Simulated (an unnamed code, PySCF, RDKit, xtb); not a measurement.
# Which structure has the formula AlSiNHF?, part 2 of 2

Given the formula AlSiNHF and nothing else, which arrangement of the atoms is the most stable in the gas at 200 K, and what are its properties?

xtb, the unnamed code and PySCF; isolated molecules.

## Step 12: Density, orbitals and dipole (PBE0/def2-TZVPD)

The input, input.yaml:

```yaml
crystal:
  periodic: [false, false, false]
  atoms:
    - {symbol: Al, position_ang: [0.407276, -1.347718, -0.925041]}
    - {symbol: F, position_ang: [0.176978, -0.040339, -1.919901]}
    - {symbol: N, position_ang: [2.010269, -1.619837, -0.195359]}
    - {symbol: Si, position_ang: [3.426237, -1.871633, 0.457289]}
    - {symbol: H, position_ang: [-0.830780, -2.288973, -0.680517]}
basis:
  gaussian: {orbitals: def2-TZVPD}
output: {forces: true, orbitals: {seedname: orbitals}}
hamiltonian: {xc: pbe0}
```

On the command line:

```
$ dft run input.yaml --threads 1 --pin off --max-ram 2610MiB --events-out events.jsonl --progress --plain --runs-dir runs
```

Standard output (excerpt; [...] marks lines left out):

```text
Warning: RAYON_NUM_THREADS=1 ignored (pool sized by the plan → 1); use --threads N
Functional definition: PBE0
  name "PBE0"
[...]
1017 factors; their error is unknown
[...]
mean field -18691.55404842 eV, -686.9019416889 hartree, gradient 2.6e-5 eV, S^2 0.000000; 0 other end points of the search recorded, 0 dependent functions left out
[...]
reference -18691.55408552 eV, -686.9019430523 hartree; 22, 22 occupied and 150, 150 virtual orbitals, 1017 factors
Total energy: -18691.55408552 eV, -686.9019430523 hartree
Atom 0 at     0.407276    -1.347718    -0.925041 Å, force     0.300082     0.062443     0.057137 eV/Å
Atom 1 at     0.176978    -0.040339    -1.919901 Å, force     0.032161    -0.192304     0.145722 eV/Å
Atom 2 at     2.010269    -1.619837    -0.195359 Å, force     0.217300    -0.031463     0.095130 eV/Å
Atom 3 at     3.426237    -1.871633     0.457289 Å, force    -0.601041     0.106933    -0.277081 eV/Å
Atom 4 at    -0.830780    -2.288973    -0.680517 Å, force     0.051497     0.054391    -0.020907 eV/Å
Dipole moment:     0.368978    -0.276080     0.317743 e Å
```

Run time: 6.9 s. Hardware: 1 thread of Intel Xeon Platinum 8175M at 2.50GHz (Skylake/Cascade Lake), shared host.

## Step 13: Frequencies after a tight-binding relaxation (GFN2-xTB)

The input, start.xyz:

```xyz
5
c637a
Al     0.407276    -1.347718    -0.925041
F      0.176978    -0.040339    -1.919901
N      2.010269    -1.619837    -0.195359
Si     3.426237    -1.871633     0.457289
H     -0.830780    -2.288973    -0.680517
```

On the command line:

```
$ xtb start.xyz --gfn 2 --ohess tight
```

Standard output (excerpt; [...] marks lines left out):

```text
* xtb version 6.7.1
[...]
          :  # basis functions                  29          :
[...]
          :  # electrons                        20          :
[...]
          :  Hamiltonian                  GFN2-xTB          :
[...]
          :  net charge                          0          :
          :  unpaired electrons                  0          :
[...]
   *** convergence criteria satisfied after 14 iterations ***
[...]
   *** GEOMETRY OPTIMIZATION CONVERGED AFTER 7 ITERATIONS ***
[...]
   *** convergence criteria satisfied after 3 iterations ***
[...]
         ::                     SUMMARY                     ::
         :::::::::::::::::::::::::::::::::::::::::::::::::::::
         :: total energy             -11.064716303748 Eh    ::
         :: gradient norm              0.000417571252 Eh/a0 ::
         :: HOMO-LUMO gap              3.507442165655 eV    ::
         ::.................................................::
         :: SCC energy               -11.140707321940 Eh    ::
         :: -> isotropic ES            0.055140683921 Eh    ::
         :: -> anisotropic ES          0.013534939949 Eh    ::
         :: -> anisotropic XC         -0.014279556256 Eh    ::
         :: -> dispersion             -0.002771739918 Eh    ::
         :: repulsion energy           0.075991018192 Eh    ::
         :: add. restraining           0.000000000000 Eh    ::
         :: total charge              -0.000000000000 e     ::
         :::::::::::::::::::::::::::::::::::::::::::::::::::::
[...]
        10        2.0000           -0.3627303              -9.8704 (HOMO)
        11                         -0.2338343              -6.3630 (LUMO)
[...]
     #   Z          covCN         q      C6AA      α(0)
     1  13 Al       2.379     0.383   100.874    21.056
     2   9 F        0.672    -0.265    11.949     4.081
     3   7 N        1.606    -0.395    30.743     8.157
     4  14 Si       0.859     0.391   223.789    32.509
     5   1 H        0.886    -0.113     6.077     3.859
[...]
          | TOTAL ENERGY              -11.064716303749 Eh   |
          | TOTAL ENTHALPY            -11.044221306136 Eh   |
          | TOTAL FREE ENERGY         -11.080187337565 Eh   |
          | GRADIENT NORM               0.000417291195 Eh/α |
[...]
```

## Step 14: Electronic excitations (TD-CAM-B3LYP/def2-SVPD)

An in-house driver calls PySCF's response routines at TD-CAM-B3LYP/def2-SVPD; it has no typed input.

Standard output:

```text
coarse grid: 6016 points
cycle   1  E = -686.6495963377  dE =  6.232e-02  |g| = 8.575e-01  |ddm| = 2.925e+00
cycle   2  E = -686.2383656497  dE =  4.112e-01  |g| = 1.558e+00  |ddm| = 1.984e+00
cycle   3  E = -686.8085666538  dE = -5.702e-01  |g| = 1.814e-01  |ddm| = 1.299e+00
cycle   4  E = -686.8147931763  dE = -6.227e-03  |g| = 8.708e-02  |ddm| = 2.049e-01
cycle   5  E = -686.8162092973  dE = -1.416e-03  |g| = 9.571e-03  |ddm| = 7.280e-02
cycle   6  E = -686.8162408742  dE = -3.158e-05  |g| = 2.288e-03  |ddm| = 2.283e-02
cycle   7  E = -686.8162428031  dE = -1.929e-06  |g| = 2.913e-04  |ddm| = 3.986e-03
final grid: 51784 points
cycle   8  E = -686.9043370045  dE = -6.544e-06  |g| = 2.442e-03  |ddm| = 1.557e-02
cycle   9  E = -686.9043351751  dE =  1.829e-06  |g| = 3.826e-03  |ddm| = 4.372e-03
cycle  10  E = -686.9043381129  dE = -2.938e-06  |g| = 4.121e-04  |ddm| = 2.743e-03
cycle  11  E = -686.9043381472  dE = -3.430e-08  |g| = 1.408e-04  |ddm| = 4.185e-04
cycle  12  E = -686.9043381517  dE = -4.477e-09  |g| = 2.686e-05  |ddm| = 1.359e-04
cycle  13  E = -686.9043381520  dE = -3.064e-10  |g| = 6.253e-06  |ddm| = 4.710e-05
converged SCF energy = -686.9043381520

Static polarisability (au): isotropic 59.155, principal 47.836 50.612 79.018

Singlet excitations
state   eV       nm        f      main configurations
  1   4.6847    264.7   0.00041   H->L 0.83
  2   5.0208    246.9   0.00063   H-1->L 0.51, H->L+1 0.43
  3   5.1205    242.1   0.00025   H-1->L+1 0.93
  4   5.6943    217.7   0.07869   H-2->L 0.89
  5   5.9054    210.0   0.07203   H-2->L+1 0.85, H->L+1 0.10
  6   6.7196    184.5   0.42333   H-1->L 0.41, H->L+1 0.35, H-1->L+3 0.10
  7   6.9306    178.9   0.00107   H->L+3 0.87
  8   7.1173    174.2   0.07989   H->L+2 0.82

Triplet excitations (Tamm-Dancoff, eV): 4.0906 4.1096 4.2532
```

The roots found:

| excited state | energy (eV) | strength |
| --- | --- | --- |
| 1 | 4.685 | 0.0004 |
| 2 | 5.021 | 0.0006 |
| 3 | 5.120 | 0.0003 |
| 4 | 5.694 | 0.0787 |
| 5 | 5.905 | 0.0720 |
| 6 | 6.720 | 0.4233 |
| 7 | 6.931 | 0.0011 |
| 8 | 7.117 | 0.0799 |

## Step 15: NMR shieldings (GIAO PBE0/pcSseg-1)

An in-house driver calls PySCF's response routines at GIAO PBE0/pcSseg-1; it has no typed input.

Standard output:

```text
coarse grid: 6016 points
cycle   1  E = -686.5826253486  dE =  1.546e-01  |g| = 9.029e-01  |ddm| = 2.252e+00
cycle   2  E = -685.5171465196  dE =  1.065e+00  |g| = 2.116e+00  |ddm| = 1.920e+00
cycle   3  E = -686.7213025114  dE = -1.204e+00  |g| = 3.799e-01  |ddm| = 1.627e+00
cycle   4  E = -686.7548951830  dE = -3.359e-02  |g| = 1.144e-01  |ddm| = 3.242e-01
cycle   5  E = -686.7568163163  dE = -1.921e-03  |g| = 2.577e-02  |ddm| = 8.560e-02
cycle   6  E = -686.7570135659  dE = -1.972e-04  |g| = 7.169e-03  |ddm| = 3.421e-02
cycle   7  E = -686.7570270621  dE = -1.350e-05  |g| = 1.284e-03  |ddm| = 5.493e-03
cycle   8  E = -686.7570274925  dE = -4.304e-07  |g| = 1.580e-04  |ddm| = 9.906e-04
final grid: 51784 points
cycle   9  E = -686.7833909069  dE = -1.240e-05  |g| = 4.389e-03  |ddm| = 8.690e-03
cycle  10  E = -686.7833701477  dE =  2.076e-05  |g| = 1.022e-02  |ddm| = 8.221e-03
cycle  11  E = -686.7833950337  dE = -2.489e-05  |g| = 6.402e-04  |ddm| = 6.373e-03
cycle  12  E = -686.7833951293  dE = -9.562e-08  |g| = 9.869e-05  |ddm| = 7.596e-04
cycle  13  E = -686.7833951321  dE = -2.758e-09  |g| = 1.769e-05  |ddm| = 1.383e-04
cycle  14  E = -686.7833951322  dE = -7.174e-11  |g| = 3.449e-06  |ddm| = 1.722e-05
converged SCF energy = -686.7833951322

GIAO shielding tensors (ppm)
atom      isotropic    diamagn.    paramagn.     s11        s22        s33       span
  0 Al     458.725     793.499    -334.773    413.156    443.460    519.559    106.404
  1 F      324.179     470.431    -146.253    214.269    329.357    428.909    214.640
  2 N      -22.861     320.981    -343.842   -210.942   -200.075    342.433    553.375
  3 Si     264.536     880.421    -615.886    -36.712    -26.297    856.616    893.328
  4 H       27.196      27.667      -0.472     23.616     25.043     32.928      9.312
```

Isotropic shieldings, averaged over atoms that the bond graph makes equivalent (absolute, not shifts):

| atoms | shielding (ppm) |
| --- | --- |
| Al1 | 458.7 |
| F2 | 324.2 |
| N3 | -22.9 |
| Si4 | 264.5 |
| H5 | 27.20 |

## Step 16: The cation at the same geometry (PBE0/def2-TZVPD)

The input, input.yaml:

```yaml
basis:
  gaussian:
    orbitals: def2-TZVPD
crystal:
  periodic: [false, false, false]
  atoms:
    - {symbol: Al, position_ang: [0.407276, -1.347718, -0.925041]}
    - {symbol: F, position_ang: [0.176978, -0.040339, -1.919901]}
    - {symbol: "N", position_ang: [2.010269, -1.619837, -0.195359]}
    - {symbol: Si, position_ang: [3.426237, -1.871633, 0.457289]}
    - {symbol: H, position_ang: [-0.830780, -2.288973, -0.680517]}
total_charge: 1
magnetization:
  spin_polarized: true
  initial_magnetization: 1
hamiltonian:
  xc: {name: PBE0}
```

On the command line:

```
$ dft run input.yaml --threads 1 --pin off --max-ram 2610MiB --events-out events.jsonl --progress --plain --runs-dir runs
```

Standard output:

```text
Warning: RAYON_NUM_THREADS=1 ignored (pool sized by the plan → 1); use --threads N
[... 2 set-up lines as earlier in the session ...]
  parameter a = 0.25
  parameter kappa = 0.804
  parameter beta = 0.06672455060314922
  exchange = (1 - a)*pbe_x(kappa = kappa, mu = beta*pi^2/3) + a*exact_x
  correlation = pbe_c(beta = beta)
1017 factors; their error is unknown
mean field evaluation 1: about -18651.0841 eV, gradient 8.7e1 eV
mean field evaluation 2: about -18360.9652 eV, gradient 2.2e2 eV
mean field evaluation 4: about -18668.3569 eV, gradient 5.4e1 eV
mean field evaluation 8: about -18681.0376 eV, gradient 1.4e0 eV
mean field evaluation 16: about -18681.2999 eV, gradient 3.8e-2 eV
mean field evaluation 32: about -18681.2027 eV, gradient 7.3e-1 eV
mean field -18681.33052123 eV, -686.5262339946 hartree, gradient 8.2e-6 eV, S^2 0.767154; 4 other end points of the search recorded, 0 dependent functions left out
reference -18681.33055725 eV, -686.5262353182 hartree; 22, 21 occupied and 150, 151 virtual orbitals, 1017 factors
Total energy: -18681.33055725 eV, -686.5262353182 hartree
```

It took 30 s on 1 thread of Intel Xeon Platinum 8175M at 2.50GHz (Skylake/Cascade Lake), shared host; peak memory 0.6 GiB.

Difference from the parent: 10.22 eV.

## Step 17: The anion at the same geometry (PBE0/def2-TZVPD)

The input, input.yaml:

```yaml
crystal:
  periodic: [false, false, false]
  atoms:
    - {symbol: Al, position_ang: [0.407276, -1.347718, -0.925041]}
    - {symbol: F, position_ang: [0.176978, -0.040339, -1.919901]}
    - {symbol: "N", position_ang: [2.010269, -1.619837, -0.195359]}
    - {symbol: Si, position_ang: [3.426237, -1.871633, 0.457289]}
    - {symbol: H, position_ang: [-0.830780, -2.288973, -0.680517]}
basis:
  gaussian: {orbitals: def2-TZVPD}
total_charge: -1
magnetization: {spin_polarized: true, initial_magnetization: 1}
hamiltonian: {xc: pbe0}
scf: {lower_state_search: off}
```

On the command line:

```
$ dft run input.yaml --threads 1 --pin off --max-ram 2610MiB --events-out events.jsonl --progress --plain --runs-dir runs
```

Standard output (excerpt; [...] marks lines left out):

```text
Warning: RAYON_NUM_THREADS=1 ignored (pool sized by the plan → 1); use --threads N
[... 2 set-up lines as earlier in the session ...]
[...]
1017 factors; their error is unknown
[...]
mean field -18691.86889446 eV, -686.9135120676 hartree, gradient 2.0e-6 eV, S^2 0.760989; 0 other end points of the search recorded, 0 dependent functions left out
reference -18691.86893183 eV, -686.9135134411 hartree; 23, 22 occupied and 149, 150 virtual orbitals, 1017 factors
Total energy: -18691.86893183 eV, -686.9135134411 hartree
Checks for a lower state left out: stability, starts, cluster_reference, orbital_swaps, neighbouring_geometries, increment
```

Wall time 8.7 s (1 thread of Intel Xeon Platinum 8175M at 2.50GHz (Skylake/Cascade Lake), shared host).

Parent less the species with the added electron: 0.31 eV.

## Step 18: The triplet at the same geometry (PBE0/def2-TZVPD)

input.yaml, as its differences from that of step 17:

```diff
@@ -9,6 +9,8 @@
 basis:
-  gaussian: {orbitals: def2-TZVPD}
-total_charge: -1
-magnetization: {spin_polarized: true, initial_magnetization: 1}
-hamiltonian: {xc: pbe0}
-scf: {lower_state_search: off}
+  gaussian:
+    orbitals: def2-TZVPD
+magnetization:
+  spin_polarized: true
+  initial_magnetization: 2
+hamiltonian:
+  xc: pbe0
```

On the command line:

```
$ dft run input.yaml --threads 1 --pin off --max-ram 2610MiB --events-out events.jsonl --progress --plain --runs-dir runs
```

Standard output (excerpt; [...] marks lines left out):

```text
Warning: RAYON_NUM_THREADS=1 ignored (pool sized by the plan → 1); use --threads N
[... 7 set-up lines as earlier in the session ...]
1017 factors; their error is unknown
mean field evaluation 1: about -18673.6758 eV, gradient 5.9e1 eV
mean field evaluation 2: about -18581.5139 eV, gradient 1.2e2 eV
mean field evaluation 4: about -18686.3022 eV, gradient 1.9e1 eV
mean field evaluation 8: about -18687.5923 eV, gradient 8.3e-2 eV
mean field evaluation 16: about -18687.6239 eV, gradient 3.7e-3 eV
mean field evaluation 32: about -18687.6239 eV, gradient 8.4e-5 eV
mean field -18687.62387079 eV, -686.7575103251 hartree, gradient 7.4e-6 eV, S^2 2.012603; 6 other end points of the search recorded, 0 dependent functions left out
reference -18687.62390900 eV, -686.7575117292 hartree; 23, 21 occupied and 149, 151 virtual orbitals, 1017 factors
Total energy: -18687.62390900 eV, -686.7575117292 hartree
```

It took 39 s on 1 thread of Intel Xeon Platinum 8175M at 2.50GHz (Skylake/Cascade Lake), shared host; peak memory 0.61 GiB.

It lies 3.93 eV above the singlet.

## Step 19: Stability of the closed-shell solution (PBE0/def2-SVP)

The input, job.py:

```python
# [F][AlH][N]=[Si]
from pyscf import gto, dft

system = gto.M(
    atom=[
    ('Al', (0.407276, -1.347718, -0.925041)),
    ('F', (0.176978, -0.040339, -1.919901)),
    ('N', (2.010269, -1.619837, -0.195359)),
    ('Si', (3.426237, -1.871633, 0.457289)),
    ('H', (-0.830780, -2.288973, -0.680517)),
],
    verbose=3,
    basis='def2-svp',
    max_memory=1860,
)

myscf = dft.RKS(system)
myscf.xc = 'pbe0'
myscf = myscf.density_fit(auxbasis='def2-universal-jkfit')
myscf.grids.level = 3
myscf.max_cycle = 100
myscf.kernel()
if not myscf.converged:
    myscf = myscf.newton().run(myscf.mo_coeff, myscf.mo_occ)

etot = myscf.e_tot
print('E(%s) = %.9f' % ('PBE0', etot))
mo_i, mo_e, stable_i, stable_e = myscf.stability(internal=True, external=True, return_status=True)
print('stable: internal', stable_i, 'external', stable_e)
```

On the command line:

```
$ OMP_NUM_THREADS=1 python job.py
```

Standard output:

```text
converged SCF energy = -686.520450405687
E(PBE0) = -686.520450406
<class 'pyscf.df.df_jk.DFRKS'> wavefunction is stable in the internal stability analysis
<class 'pyscf.df.df_jk.DFRKS'> wavefunction is stable in the real -> complex stability analysis
<class 'pyscf.df.df_jk.DFRKS'> wavefunction is stable in the RHF/RKS -> UHF/UKS stability analysis
stable: internal True external True
```

## Step 20: Summary of results

This closing draws on all 2 parts.

| quantity | value |
| --- | --- |
| lowest structure found | [F][AlH][N]=[Si], singlet, Cs |
| next finalist | [F][Al]1[NH][Si]1, singlet, 26.4 kcal/mol higher in G |
| share at equilibrium, among the finalists | 100.0 % |
| funnel | 28 starts, 17 minima at GFN2-xTB, 7 screening runs, 3 relaxed, 3 ranked |
| harmonic wavenumbers, lowest and highest (B3LYP/6-31G*) | 114 and 2000 cm⁻¹ |
| rotational constants, same geometry | 0.756, 0.06297, 0.05813 cm⁻¹ |
| dipole moment (PBE0/def2-TZVPD) | 2.69 D |
| HOMO energy (PBE0/def2-TZVPD) | -8.28 eV |
| LUMO energy (PBE0/def2-TZVPD) | -1.99 eV |
| HOMO–LUMO gap (PBE0/def2-TZVPD) | 6.28 eV |
| lowest excitation (TD-CAM-B3LYP/def2-SVPD) | 4.68 eV (f = 0.000) |
| strongest of the states computed, same level | 6.72 eV (f = 0.423) |
| lowest triplet excitation, same level, Tamm-Dancoff | 4.09 eV |
| vertical ionisation energy | 10.22 eV |
| vertical electron affinity | 0.31 eV |
| vertical triplet less singlet | +3.93 eV |

In words: The lowest structure found is `[F][AlH][N]=[Si]`. The margin of 26.4 kcal/mol over the next finalist is beyond the usual error of the last level; it says nothing of structures that weren't ranked. r2SCAN-D4/def2-SVP, B3LYP/6-31G*, HF/def2-TZVPP and MP2/def2-TZVPP already put its bonding pattern lowest among the structures in one piece. The search is not exhaustive (a finite list of starts, one conformer a finalist), so a lower isomer can't be ruled out.
